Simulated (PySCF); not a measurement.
# C6H11NO: a tour of settings

Aim: see how C6H11NO (`C=NC(=O)CCCC`) answers to the choice of functional, basis, grid and SCF options.

The runs use PySCF 2.14.0, with density-fitted response routines of our own; the level of theory stands in each step. All values are computed, except where a source is named. Atoms are numbered from 0 throughout.

## Step 1: Starting geometry

19 atoms, charge 0, multiplicity 1; geometry from: GFN2-xTB.

Bonds of the start (Å): C0–N1 1.25, N1–C2 1.36, C2–O3 1.21, C2–C4 1.52, C4–C5 1.53, C5–C6 1.53, C6–C7 1.52, C0–H8 1.09, C0–H9 1.08, C4–H10 1.09, C4–H11 1.09, C5–H12 1.09, C5–H13 1.09, C6–H14 1.09, C6–H15 1.09, C7–H16 1.09, C7–H17 1.09, C7–H18 1.09.

## Step 2: NMR shieldings: PBE0/6-31++G** in chloroform

The job: settings as JSON, then the geometry in Å.

```
{"job": {"kind": "nmr", "xc": "PBE0", "basis": "6-31++G**", "solvent": "chloroform", "pop": false, "scf": {"conv": 1e-11}, "grid": 4}, "charge": 0, "multiplicity": 1}
C      3.585710     0.025452     0.012315
N      2.720645     0.399673    -0.802482
C      1.410838     0.763073    -0.709625
O      1.047605     1.882286    -0.442944
C      0.491117    -0.353353    -1.189724
C     -0.968523    -0.069818    -0.846930
C     -1.260461    -0.249753     0.641098
C     -2.728318     0.010852     0.955238
H      3.406179    -0.104857     1.080542
H      4.581251    -0.194941    -0.353399
H      0.619126    -0.418644    -2.272998
H      0.820178    -1.301477    -0.758126
H     -1.199050     0.957020    -1.135483
H     -1.608444    -0.740239    -1.424680
H     -0.639078     0.441336     1.213199
H     -1.000159    -1.267871     0.944143
H     -3.365589    -0.672163     0.397013
H     -2.924321    -0.125992     2.015977
H     -2.998512     1.028667     0.684566
```

Method: GIAO PBE0/6-31++G** NMR shielding, non-relativistic, IEF-PCM chloroform.

Launch:

```bash
OMP_NUM_THREADS=1 python probes_run.py task.json out
```

This one command runs all jobs of the session in turn.

Output:

```text
final grid: 400576 points
cycle   1  E = -364.6750794315  dE =  1.052e+00  |g| = 8.017e-01  |ddm| = 4.265e+00
cycle   2  E = -364.3298202547  dE =  3.453e-01  |g| = 1.535e+00  |ddm| = 4.309e+00
cycle   3  E = -364.8055382025  dE = -4.757e-01  |g| = 1.962e-01  |ddm| = 3.405e+00
cycle   4  E = -364.8135832776  dE = -8.045e-03  |g| = 7.190e-02  |ddm| = 4.709e-01
cycle   5  E = -364.8144805103  dE = -8.972e-04  |g| = 3.290e-02  |ddm| = 1.096e-01
cycle   6  E = -364.8147232702  dE = -2.428e-04  |g| = 3.995e-03  |ddm| = 4.487e-02
cycle   7  E = -364.8147269588  dE = -3.689e-06  |g| = 1.254e-03  |ddm| = 1.156e-02
cycle   8  E = -364.8147273366  dE = -3.778e-07  |g| = 3.176e-04  |ddm| = 2.616e-03
cycle   9  E = -364.8147273634  dE = -2.682e-08  |g| = 9.319e-05  |ddm| = 7.745e-04
cycle  10  E = -364.8147273658  dE = -2.349e-09  |g| = 2.295e-05  |ddm| = 1.955e-04
cycle  11  E = -364.8147273659  dE = -1.770e-10  |g| = 6.109e-06  |ddm| = 6.899e-05
cycle  12  E = -364.8147273660  dE = -1.160e-11  |g| = 3.287e-06  |ddm| = 1.731e-05
cycle  13  E = -364.8147273660  dE = -2.615e-12  |g| = 6.116e-07  |ddm| = 7.277e-06
converged SCF energy = -364.8147273660

GIAO shielding tensors (ppm)
atom      isotropic    diamagn.    paramagn.     s11        s22        s33       span
  0 C       56.935     251.542    -194.607     -8.657     21.820    157.642    166.299
  1 N     -105.059     330.993    -436.052   -324.940   -126.725    136.489    461.429
  2 C       22.254     255.932    -233.678    -52.604     17.121    102.245    154.849
  3 O      -60.867     399.780    -460.647   -413.371   -123.298    354.068    767.439
  4 C      158.343     254.648     -96.305    141.731    150.102    183.196     41.465
  5 C      169.580     250.722     -81.142    155.277    166.131    187.331     32.054
  6 C      171.460     252.914     -81.454    155.111    173.146    186.122     31.010
  7 C      182.267     239.396     -57.129    170.515    175.928    200.357     29.842
  8 H       23.907      30.381      -6.474     22.205     22.956     26.560      4.356
  9 H       24.349      25.575      -1.226     23.162     24.323     25.562      2.400
 10 H       28.729      30.464      -1.734     24.199     27.435     34.555     10.356
 11 H       29.694      33.239      -3.545     26.001     29.153     33.927      7.926
 12 H       29.711      32.668      -2.957     26.085     29.205     33.843      7.758
 13 H       30.491      32.253      -1.762     25.404     30.237     35.832     10.428
 14 H       30.232      33.316      -3.084     25.115     31.383     34.197      9.082
 15 H       30.700      33.035      -2.336     25.522     30.777     35.799     10.277
 16 H       30.980      28.558       2.422     26.896     29.123     36.922     10.026
 17 H       30.688      28.484       2.204     25.938     28.028     38.098     12.160
 18 H       30.848      28.183       2.665     26.551     29.293     36.702     10.152
```

Run time: 63 s. Hardware: 1 thread of AMD EPYC 7R13, shared host; peak memory 1 GiB.

No reference compound was run at this level, so shieldings alone are listed. Atoms listed in one row are averaged.

| atoms | environment | σ (ppm) |
| --- | --- | --- |
| C2 | amide carbonyl carbon | 22.3 |
| C0 | C=N carbon | 56.9 |
| C4 | sp3 CH2 α to a carbonyl | 158.3 |
| C5 | sp3 CH2 | 169.6 |
| C6 | sp3 CH2 | 171.5 |
| C7 | methyl carbon | 182.3 |
| H8 | hydrogen on a C=N carbon | 23.91 |
| H9 | hydrogen on a C=N carbon | 24.35 |
| H10, H11 | hydrogen on an sp3 CH2 α to a carbonyl | 29.21 |
| H12, H13 | hydrogen on an sp3 CH2 | 30.10 |
| H14, H15 | hydrogen on an sp3 CH2 | 30.47 |
| H16, H17, H18 | hydrogen on a methyl carbon | 30.84 |
| N1 | imine nitrogen | -105.1 |
| O3 | amide-type carbonyl oxygen | -60.9 |

## Step 3: TDDFT and polarisability: PBE0/def2-SVPD

The job, as its differences from that of step 2:

```diff
@@ -1,2 +1,2 @@
-{"job": {"kind": "nmr", "xc": "PBE0", "basis": "6-31++G**", "solvent": "chloroform", "pop": false, "scf": {"conv": 1e-11}, "grid": 4}, "charge": 0, "multiplicity": 1}
+{"job": {"kind": "uv", "xc": "PBE0", "basis": "def2-SVPD", "nstates": 12, "ntriplets": 0, "tda": false}, "charge": 0, "multiplicity": 1}
 C      3.585710     0.025452     0.012315
```

With the program's defaults for keys left out, this is: TDDFT PBE0/def2-SVPD, vertical, gas phase, core orbitals frozen in the response.

Output:

```text
coarse grid: 15488 points
cycle   1  E = -364.3371244256  dE =  1.001e+00  |g| = 8.208e-01  |ddm| = 6.339e+00
cycle   2  E = -363.7615477748  dE =  5.756e-01  |g| = 1.846e+00  |ddm| = 4.196e+00
cycle   3  E = -364.4728512518  dE = -7.113e-01  |g| = 2.378e-01  |ddm| = 3.424e+00
cycle   4  E = -364.4843161742  dE = -1.146e-02  |g| = 1.064e-01  |ddm| = 6.042e-01
cycle   5  E = -364.4862178153  dE = -1.902e-03  |g| = 4.918e-02  |ddm| = 2.419e-01
cycle   6  E = -364.4867611479  dE = -5.433e-04  |g| = 7.568e-03  |ddm| = 8.279e-02
cycle   7  E = -364.4867742426  dE = -1.309e-05  |g| = 2.269e-03  |ddm| = 1.894e-02
cycle   8  E = -364.4867755391  dE = -1.297e-06  |g| = 5.965e-04  |ddm| = 5.084e-03
final grid: 148544 points
cycle   9  E = -364.5435735243  dE = -3.763e-05  |g| = 1.177e-02  |ddm| = 1.362e-01
cycle  10  E = -364.5435104741  dE =  6.305e-05  |g| = 2.135e-02  |ddm| = 4.296e-02
cycle  11  E = -364.5436024589  dE = -9.198e-05  |g| = 3.203e-03  |ddm| = 2.751e-02
cycle  12  E = -364.5436046907  dE = -2.232e-06  |g| = 3.627e-04  |ddm| = 4.198e-03
cycle  13  E = -364.5436047126  dE = -2.185e-08  |g| = 2.008e-04  |ddm| = 1.102e-03
cycle  14  E = -364.5436047211  dE = -8.495e-09  |g| = 5.648e-05  |ddm| = 4.989e-04
cycle  15  E = -364.5436047218  dE = -7.063e-10  |g| = 1.077e-05  |ddm| = 9.305e-05
converged SCF energy = -364.5436047218

Static polarisability (au): isotropic 84.293, principal 71.996 74.369 106.513

Singlet excitations
state   eV       nm        f      main configurations
  1   4.4106    281.1   0.00050   H->L 0.90, H-1->L 0.09
  2   5.2386    236.7   0.00837   H->L+1 0.74, H-1->L 0.11, H-1->L+1 0.09
  3   5.5594    223.0   0.00362   H-1->L 0.77, H->L 0.10, H->L+1 0.08
  4   6.8413    181.2   0.04903   H-1->L+1 0.55, H->L+2 0.23, H->L+1 0.15
  5   7.0832    175.0   0.00028   H-2->L 0.92
  6   7.2132    171.9   0.02302   H->L+2 0.43, H-3->L 0.33, H-1->L+1 0.14
  7   7.2691    170.6   0.05361   H-3->L 0.60, H->L+2 0.22, H-1->L+1 0.11
  8   7.3982    167.6   0.08345   H-4->L 0.90
  9   7.6092    162.9   0.01702   H->L+3 0.82, H->L+4 0.08
 10   7.8195    158.6   0.00403   H-4->L+1 0.42, H-3->L+1 0.22, H-5->L+1 0.16
 11   7.8818    157.3   0.00223   H->L+4 0.69
 12   7.9429    156.1   0.07004   H-2->L+1 0.45, H-6->L 0.24
```

Run time: 40 s. Hardware: 1 thread of AMD EPYC 7R13, shared host; peak memory 1 GiB.

The orbitals next to the gap, with their largest atomic shares:

| orbital | eV | atoms |
| --- | --- | --- |
| HOMO−3 | -9.25 | C6 24 %, C5 18 %, C7 12 % |
| HOMO−2 | -9.18 | C6 23 %, C5 19 %, C7 14 % |
| HOMO−1 | -8.32 | O3 38 %, N1 32 %, C2 10 % |
| HOMO | -7.40 | O3 48 %, N1 21 %, C2 9 % |
| LUMO | -1.21 | C0 40 %, N1 35 %, H8 8 % |
| LUMO+1 | -0.14 | C2 31 %, O3 25 %, N1 12 % |
| LUMO+2 | 0.81 | C0 21 %, H11 10 %, C2 9 % |

With each of the 12 states as a Gaussian band of 0.4 eV half-width at 1/e, the curve within the window shown has maxima at 233 nm (ε 430), 168 nm (ε 7,500) L/(mol cm). Beyond the last state computed it falls off for lack of states. The curve at chosen wavelengths:

(nm, ε (L/mol/cm)): (150, 1811), (157, 4538), (164, 6761), (171, 7135), (178, 4616), (185, 2287), (192, 806), (199, 190), (206, 76), (213, 146), (220, 276), (227, 391), (234, 427), (240, 379), (247, 270), (254, 160), (261, 85), (268, 47), (275, 31), (282, 24), (289, 19), (296, 15), (303, 11), (310, 7), (317, 4), (324, 2)

Ground-state properties from the same run:

| property | computed |
| --- | --- |
| dipole moment (D) | 3.46 |
| polarisability (Å³) | 12.49 |
| HOMO–LUMO gap (eV) | 6.20 |
| −ε(HOMO) (eV) | 7.40 |

## Step 4: J couplings: PBE0/SBKJC-VDZ

The job, as its differences from that of step 3:

```diff
@@ -1,2 +1,2 @@
-{"job": {"kind": "uv", "xc": "PBE0", "basis": "def2-SVPD", "nstates": 12, "ntriplets": 0, "tda": false}, "charge": 0, "multiplicity": 1}
+{"job": {"kind": "j", "xc": "PBE0", "basis": "SBKJC-VDZ", "scf": {"guess": "1e", "max_cycle": 51}}, "charge": 0, "multiplicity": 1}
 C      3.585710     0.025452     0.012315
```

Level: PBE0/SBKJC-VDZ indirect spin-spin coupling, non-relativistic, gas phase.

Output:

```text
final grid: 148544 points
cycle   1  E = 64.6388495997  dE =  7.722e+01  |g| = 7.228e+00  |ddm| = 1.844e+02
cycle   2  E = 14.7849122191  dE = -4.985e+01  |g| = 8.062e+00  |ddm| = 1.890e+02
cycle   3  E = -36.3221636049  dE = -5.111e+01  |g| = 5.744e+00  |ddm| = 5.679e+01
cycle   4  E = -27.5380448391  dE =  8.784e+00  |g| = 7.669e+00  |ddm| = 9.024e+01
cycle   5  E = -63.2702399331  dE = -3.573e+01  |g| = 2.060e+00  |ddm| = 1.015e+02
cycle   6  E = -65.7003613609  dE = -2.430e+00  |g| = 1.267e+00  |ddm| = 5.854e+00
cycle   7  E = -65.9035277338  dE = -2.032e-01  |g| = 9.934e-01  |ddm| = 3.800e+00
cycle   8  E = -66.0843846189  dE = -1.809e-01  |g| = 6.281e-01  |ddm| = 1.601e+00
cycle   9  E = -66.1096113262  dE = -2.523e-02  |g| = 5.206e-01  |ddm| = 8.895e-01
cycle  10  E = -66.1944904475  dE = -8.488e-02  |g| = 1.391e-01  |ddm| = 1.257e+00
cycle  11  E = -66.2016984392  dE = -7.208e-03  |g| = 5.993e-02  |ddm| = 6.206e-01
cycle  12  E = -66.2026308800  dE = -9.324e-04  |g| = 1.757e-02  |ddm| = 1.267e-01
cycle  13  E = -66.2027023087  dE = -7.143e-05  |g| = 5.489e-03  |ddm| = 3.607e-02
cycle  14  E = -66.2027098390  dE = -7.530e-06  |g| = 1.168e-03  |ddm| = 8.566e-03
cycle  15  E = -66.2027102069  dE = -3.679e-07  |g| = 2.349e-04  |ddm| = 2.673e-03
cycle  16  E = -66.2027102200  dE = -1.307e-08  |g| = 1.070e-04  |ddm| = 6.223e-04
cycle  17  E = -66.2027102231  dE = -3.070e-09  |g| = 3.083e-05  |ddm| = 2.307e-04
cycle  18  E = -66.2027102233  dE = -2.250e-10  |g| = 1.581e-05  |ddm| = 7.403e-05
converged SCF energy = -66.2027102233

Indirect spin-spin couplings (Hz)
  i      j    bonds     total        FC       PSO       DSO        SD
  0 C    1 N    1      4.040     0.000     6.304    -0.077    -2.188
  0 C    2 C    2     -0.542     0.000    -0.512    -0.030         -
  0 C    3 O    3      0.132    -0.000     0.110     0.022         -
  0 C    4 C    3      0.070     0.000     0.096    -0.026         -
  0 C    8 H    1      0.569    -0.021     0.016     0.574         -
  0 C    9 H    1      0.570    -0.018     0.038     0.550         -
  0 C   10 H    4     -0.182     0.000     0.004    -0.186         -
  0 C   12 H    5     -0.167     0.000     0.006    -0.173         -
  1 N    2 C    1      2.262     0.000     2.299    -0.116     0.079
  1 N    3 O    2     -1.874     0.000    -2.267     0.002     0.391
  1 N    4 C    2      0.069    -0.000     0.024    -0.018     0.063
  1 N    5 C    3      0.017    -0.000     0.024     0.009    -0.017
  1 N    8 H    2      1.746    -0.002     1.679     0.096    -0.028
  1 N    9 H    2      1.495    -0.002     1.489     0.097    -0.088
  1 N   10 H    3     -0.002     0.000     0.009    -0.021     0.010
  1 N   11 H    3      0.032     0.000    -0.015    -0.059     0.106
  2 C    3 O    1     11.987     0.000    12.153    -0.166         -
  2 C    4 C    1     -0.889     0.000    -1.138     0.249         -
  2 C    5 C    2     -0.000     0.000    -0.056     0.055         -
  2 C    6 C    3      0.038     0.000     0.005     0.033         -
  2 C    8 H    3     -0.195    -0.001    -0.200     0.006         -
  2 C    9 H    3     -0.397    -0.003    -0.120    -0.275         -
  2 C   10 H    2      0.300     0.004     0.122     0.174         -
  2 C   11 H    2      0.083     0.002    -0.071     0.152         -
  2 C   12 H    3     -0.062    -0.001    -0.194     0.132         -
  2 C   13 H    3     -0.026    -0.001     0.129    -0.153         -
  2 C   14 H    4      0.204    -0.000    -0.065     0.270         -
  3 O    4 C    2      1.069    -0.000     1.076    -0.006         -
  3 O    5 C    3      0.168    -0.000     0.183    -0.014         -
  3 O    8 H    4      0.302     0.000     0.266     0.036         -
  3 O    9 H    4      0.309    -0.000     0.187     0.122         -
  3 O   10 H    3      0.287     0.002     0.209     0.077         -
  3 O   11 H    3      0.590     0.001     0.461     0.127         -
  3 O   13 H    4      0.191    -0.000     0.088     0.103         -
  3 O   14 H    5     -0.180     0.001    -0.038    -0.143         -
  4 C    5 C    1     -0.221     0.000    -0.421     0.200         -
  4 C    6 C    2     -0.089     0.000    -0.124     0.036         -
  4 C    7 C    3     -0.036     0.000    -0.010    -0.026         -
  4 C   10 H    1      1.379     0.007     0.565     0.806         -
  4 C   11 H    1      1.375     0.007     0.532     0.836         -
  4 C   12 H    2      0.137     0.001     0.094     0.043         -
  4 C   13 H    2      0.035     0.002     0.023     0.010         -
  4 C   14 H    3      0.053    -0.000    -0.024     0.077         -
  4 C   15 H    3      0.070    -0.000    -0.011     0.081         -
  5 C    6 C    1     -0.202     0.000    -0.391     0.189         -
  5 C    7 C    2     -0.108     0.000    -0.130     0.022         -
  5 C   10 H    2      0.023     0.002     0.013     0.008         -
  5 C   11 H    2      0.052     0.001     0.032     0.018         -
  5 C   12 H    1      1.240     0.004     0.421     0.815         -
  5 C   13 H    1      1.406     0.008     0.602     0.796         -
  5 C   14 H    2      0.027     0.002    -0.004     0.029         -
  5 C   15 H    2      0.008     0.001     0.003     0.003         -
  5 C   16 H    3      0.052    -0.000     0.014     0.039         -
  5 C   17 H    3     -0.135    -0.001     0.088    -0.222         -
  5 C   18 H    3      0.043    -0.000     0.002     0.041         -
  6 C    7 C    1     -0.064     0.000    -0.228     0.164         -
  6 C   10 H    3     -0.110    -0.001     0.097    -0.206         -
  6 C   11 H    3      0.094    -0.000    -0.007     0.101         -
  6 C   12 H    2      0.064     0.001     0.042     0.020         -
  6 C   13 H    2      0.015     0.001     0.023    -0.009         -
  6 C   14 H    1      1.311     0.001     0.517     0.793         -
  6 C   15 H    1      1.383     0.000     0.602     0.781         -
  6 C   16 H    2      0.057     0.001     0.114    -0.059         -
  6 C   17 H    2      0.039     0.002     0.109    -0.072         -
  6 C   18 H    2      0.064     0.002     0.115    -0.053         -
  7 C   12 H    3      0.038    -0.000     0.003     0.035         -
  7 C   13 H    3      0.034    -0.000     0.010     0.025         -
  7 C   14 H    2     -0.002     0.002     0.051    -0.055         -
  7 C   15 H    2     -0.017     0.001     0.054    -0.072         -
  7 C   16 H    1      1.269    -0.009     0.669     0.609         -
  7 C   17 H    1      1.314    -0.001     0.725     0.590         -
  7 C   18 H    1      1.233    -0.009     0.638     0.605         -
  8 H    9 H    2      5.325     6.500     0.821    -1.996         -
  8 H   10 H    5      0.183     0.695     0.291    -0.804         -
  8 H   12 H    6     -0.308     0.014     0.185    -0.507         -
  8 H   13 H    6     -0.444    -0.151     0.226    -0.519         -
  8 H   14 H    7      0.253    -0.007    -0.273     0.533         -
  8 H   16 H    8     -0.156    -0.006     0.136    -0.285         -
  9 H   11 H    5     -0.255     0.061     0.059    -0.374         -
  9 H   12 H    6     -0.411     0.017     0.236    -0.663         -
  9 H   13 H    6     -0.476    -0.128     0.238    -0.586         -
  9 H   14 H    7     -0.281    -0.001     0.099    -0.379         -
  9 H   15 H    7     -0.231    -0.003     0.107    -0.335         -
  9 H   16 H    8     -0.242    -0.003     0.172    -0.411         -
  9 H   17 H    8     -0.227    -0.006     0.145    -0.366         -
  9 H   18 H    8     -0.252     0.000     0.162    -0.414         -
 10 H   11 H    2    -14.416   -14.020     0.707    -1.103         -
 10 H   12 H    3      1.171     1.417     0.052    -0.298         -
 10 H   13 H    3      3.938     4.028    -0.113     0.022         -
 10 H   14 H    4     -0.881    -0.378     0.467    -0.970         -
 10 H   15 H    4     -0.619    -0.228     0.370    -0.762         -
 10 H   16 H    5     -0.301    -0.080     0.250    -0.471         -
 10 H   17 H    5     -0.295     0.071     0.402    -0.768         -
 10 H   18 H    5     -0.330    -0.057     0.296    -0.569         -
 11 H   12 H    3      7.878     8.661     0.669    -1.452         -
 11 H   13 H    3      1.018     1.309     0.093    -0.383         -
 11 H   14 H    4     -0.294    -0.201    -0.055    -0.038         -
 11 H   15 H    4      0.286    -0.240    -0.631     1.158         -
 11 H   16 H    5     -0.174     0.007     0.166    -0.347         -
 11 H   17 H    5     -0.322    -0.079     0.244    -0.486         -
 11 H   18 H    5     -0.319     0.022     0.349    -0.689         -
 12 H   13 H    2    -11.718   -11.214     0.615    -1.119         -
 12 H   14 H    3      2.907     3.059    -0.109    -0.043         -
 12 H   15 H    3      7.775     8.603     0.671    -1.500         -
 12 H   16 H    4     -0.443    -0.193     0.074    -0.324         -
 12 H   17 H    4     -0.751    -0.258     0.378    -0.870         -
 12 H   18 H    4      0.215    -0.199    -0.531     0.945         -
 13 H   14 H    3      8.126     8.959     0.682    -1.515         -
 13 H   15 H    3      2.432     2.697     0.012    -0.277         -
 13 H   16 H    4      0.167    -0.209    -0.510     0.886         -
 13 H   17 H    4     -0.757    -0.237     0.399    -0.919         -
 13 H   18 H    4     -0.454    -0.189     0.075    -0.340         -
 14 H   15 H    2    -11.024   -10.499     0.597    -1.122         -
 14 H   16 H    3      8.913     9.831     0.662    -1.581         -
 14 H   17 H    3      2.237     2.535     0.023    -0.321         -
 14 H   18 H    3      2.749     3.034    -0.006    -0.279         -
 15 H   16 H    3      2.571     2.909     0.046    -0.384         -
 15 H   17 H    3      2.258     2.581     0.037    -0.361         -
 15 H   18 H    3      8.877     9.820     0.675    -1.618         -
 16 H   17 H    2    -12.234   -11.334     0.763    -1.664         -
 16 H   18 H    2    -12.120   -11.213     0.685    -1.591         -
 17 H   18 H    2    -12.429   -11.524     0.754    -1.658         -
```

Run time: 12 s. Hardware: 1 thread of AMD EPYC 7R13, shared host; peak memory 0.66 GiB.

The run ended normally, but its values are not to be used for the molecule: the basis SBKJC-VDZ leaves the core to a potential or lacks core functions, which properties at the nuclei need. Its HOMO lies at -7.22 eV, against -7.41 eV in step 2 (PBE0/6-31++G**), a different level, so the two don't compare directly.

(Part 1 of 2 ends here.)
